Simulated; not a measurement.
# Ho2C3: the cost of one run

Program: an electronic-structure code. Level of theory: DFT PBE, scalar-relativistic, plane waves, PAW; 4f electrons in the core of a trivalent norm-conserving potential. These are calculated values, not measurements.

**1. The starting structure**

The structure is tetragonal, space group P-4m2 (No. 115). Conventional cell: a = 3.408 Å, b = 3.408 Å, c = 6.966 Å, α = 90.00°, β = 90.00°, γ = 90.00°. Around Ho (site symmetry 2mm) lie 7 C at 2.50 to 2.60 Å. C (site symmetry 2mm) is surrounded by 5 Ho at 2.51 to 2.60 Å. C (site symmetry -4m2) is surrounded by 4 Ho at 2.50 Å.

Structure file:

```xyz
5
Lattice="3.4081 0.0000 0.0000 0.0000 3.4081 0.0000 0.0000 0.0000 6.9664" Properties=species:S:1:pos:R:3 pbc="T T T"
Ho    1.7041    0.0000    1.8263
Ho    0.0000    1.7041    5.1401
C     0.0000    1.7041    2.5445
C     1.7041    0.0000    4.4219
C     1.7041    1.7041    0.0000
```

The cell is invented: species swapped into a database cell of Er2Se3 (P-4m2, No. 115), with Ho on the Er sites and C on the Se sites. Its size is a rough estimate.

**2. A first look at the guess**

Input file input.yaml:

```yaml
crystal:
  lattice:
    - [3.40811241, 0.0, 0.0]
    - [0.0, 3.40811241, 0.0]
    - [0.0, 0.0, 6.96638418]
  atoms:
    - { symbol: Ho, position: [0.5, 0.0, 0.26215757] }
    - { symbol: Ho, position: [0.0, 0.5, 0.73784243] }
    - { symbol: C, position: [0.0, 0.5, 0.36525381] }
    - { symbol: C, position: [0.5, 0.0, 0.63474619] }
    - { symbol: C, position: [0.5, 0.5, 0.0] }
basis:
  ecutwfc: 690
kpoints:
  mp_grid: { grid: [6, 6, 4] }
hamiltonian:
  xc: pbe
  pseudopotentials:
    kind: paw
    paw: { Ho: "pseudopotentials/pbe/nc/lanthanide_3plus/Ho.nc.paw" }
scf:
  occupations: { method: gaussian, width: 0.1 }
  lower_state_search: "off"
output:
  forces: true
  stress: true
  eigenvalues: true
```

Launch:

```console
dft run input.yaml --threads 1 --pin off --max-ram 2560MiB --backend cpu --events-out ev --progress --plain --runs-dir out
```

**Question.** How long does this run take on 1 thread of Arm Neoverse V2, shared host, and how much memory does it need?

About 7.9 s, with a peak of 0.33 GiB.
